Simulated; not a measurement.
# Cu4F: the cost of one run

Program: an electronic-structure code. Level of theory: DFT PBEsol, scalar-relativistic, plane waves, PAW. These are calculated values, not measurements.

4 further runs of the same task are left out: 2 that didn't finish, 2 set aside as unsound or not needed. Runs told in other sessions of the task aren't counted.

**1. The system as given**

It takes space group P3m1 (No. 156, trigonal). The conventional cell has a = 2.520 Å, b = 2.520 Å, c = 23.172 Å, α = 90.00°, β = 90.00°, γ = 120.00°. Cu (site symmetry 3m) has 9 Cu at 2.52 Å in its first shell of neighbours. Cu (site symmetry 3m) is surrounded by 12 Cu at 2.50 to 2.52 Å. Cu (site symmetry 3m) has 9 Cu at 2.50 to 2.52 Å in its first shell of neighbours.

Coordinates:

```cif
data_structure
_symmetry_space_group_name_H-M 'P 1'
_symmetry_Int_Tables_number 1
_cell_length_a 2.5197
_cell_length_b 2.5197
_cell_length_c 23.1719
_cell_angle_alpha 90.000
_cell_angle_beta 90.000
_cell_angle_gamma 120.000
_cell_volume 127.40
loop_
_atom_site_label
_atom_site_type_symbol
_atom_site_fract_x
_atom_site_fract_y
_atom_site_fract_z
_atom_site_occupancy
Cu1 Cu 0.66667 0.33333 0.36682 1
Cu2 Cu 0.33333 0.66667 0.45561 1
Cu3 Cu 0.00000 0.00000 0.54327 1
Cu4 Cu 0.66667 0.33333 0.63083 1
```

Planes are indexed in the bulk's conventional cell (Fm-3m (No. 225)), a = 3.563 Å, b = 3.563 Å, c = 3.563 Å, α = 90.00°, β = 90.00°, γ = 90.00°.

This (111) slab, 6.2 Å thick as cut, with 17 Å of vacuum; its outer planes are Cu (top) and Cu (bottom), was relaxed beforehand with its lower half held: -26353.9641 eV, work function 4.94 eV.

**2. F moved by +0.30 Å along the normal**

The adatom is now moved up and down over its best place, with everything held.

The cell repeats along c, and a dipole correction in the vacuum removes the field between the copies.

Contents of input.yaml:

```yaml
crystal:
  lattice:
    - [2.5196845176, 0.0, 0.0]
    - [-1.2598422588, 2.1821108017, 0.0]
    - [0.0, 0.0, 25.1719413808]
  atoms:
    - { symbol: Cu, position: [0.6666666667, 0.3333333333, 0.3376775701] }
    - { symbol: Cu, position: [0.3333333333, 0.6666666667, 0.419408008] }
    - { symbol: Cu, position: [0.0, 0.0, 0.5001010425] }
    - { symbol: Cu, position: [0.6666666667, 0.3333333333, 0.580708543] }
    - { symbol: F, position: [1.3333333333, 0.6666666667, 0.6456616481] }
basis:
  ecutwfc: 420
kpoints:
  mp_grid: { grid: [12, 12, 1] }
hamiltonian:
  xc: pbesol
scf:
  occupations: { method: gaussian, width: 0.1 }
output:
  forces: true
  stress: true
  eigenvalues: true
  write_density: true
  write_potential: true
  elf: true
  volumetric_format: npy
efield:
  axis: 3
  dipole_correction: true
  ramp_width: 0.04
```

On the command line:

```console
dft run input.yaml --threads 2 --pin off --max-ram 5120MiB --backend cpu --events-out ev --progress --plain --runs-dir out
```

Q: Estimate wall time and peak memory on 2 threads of Intel Xeon Platinum 8488C (Sapphire Rapids), shared host.

About 7.3 s, with a peak of 0.49 GiB.
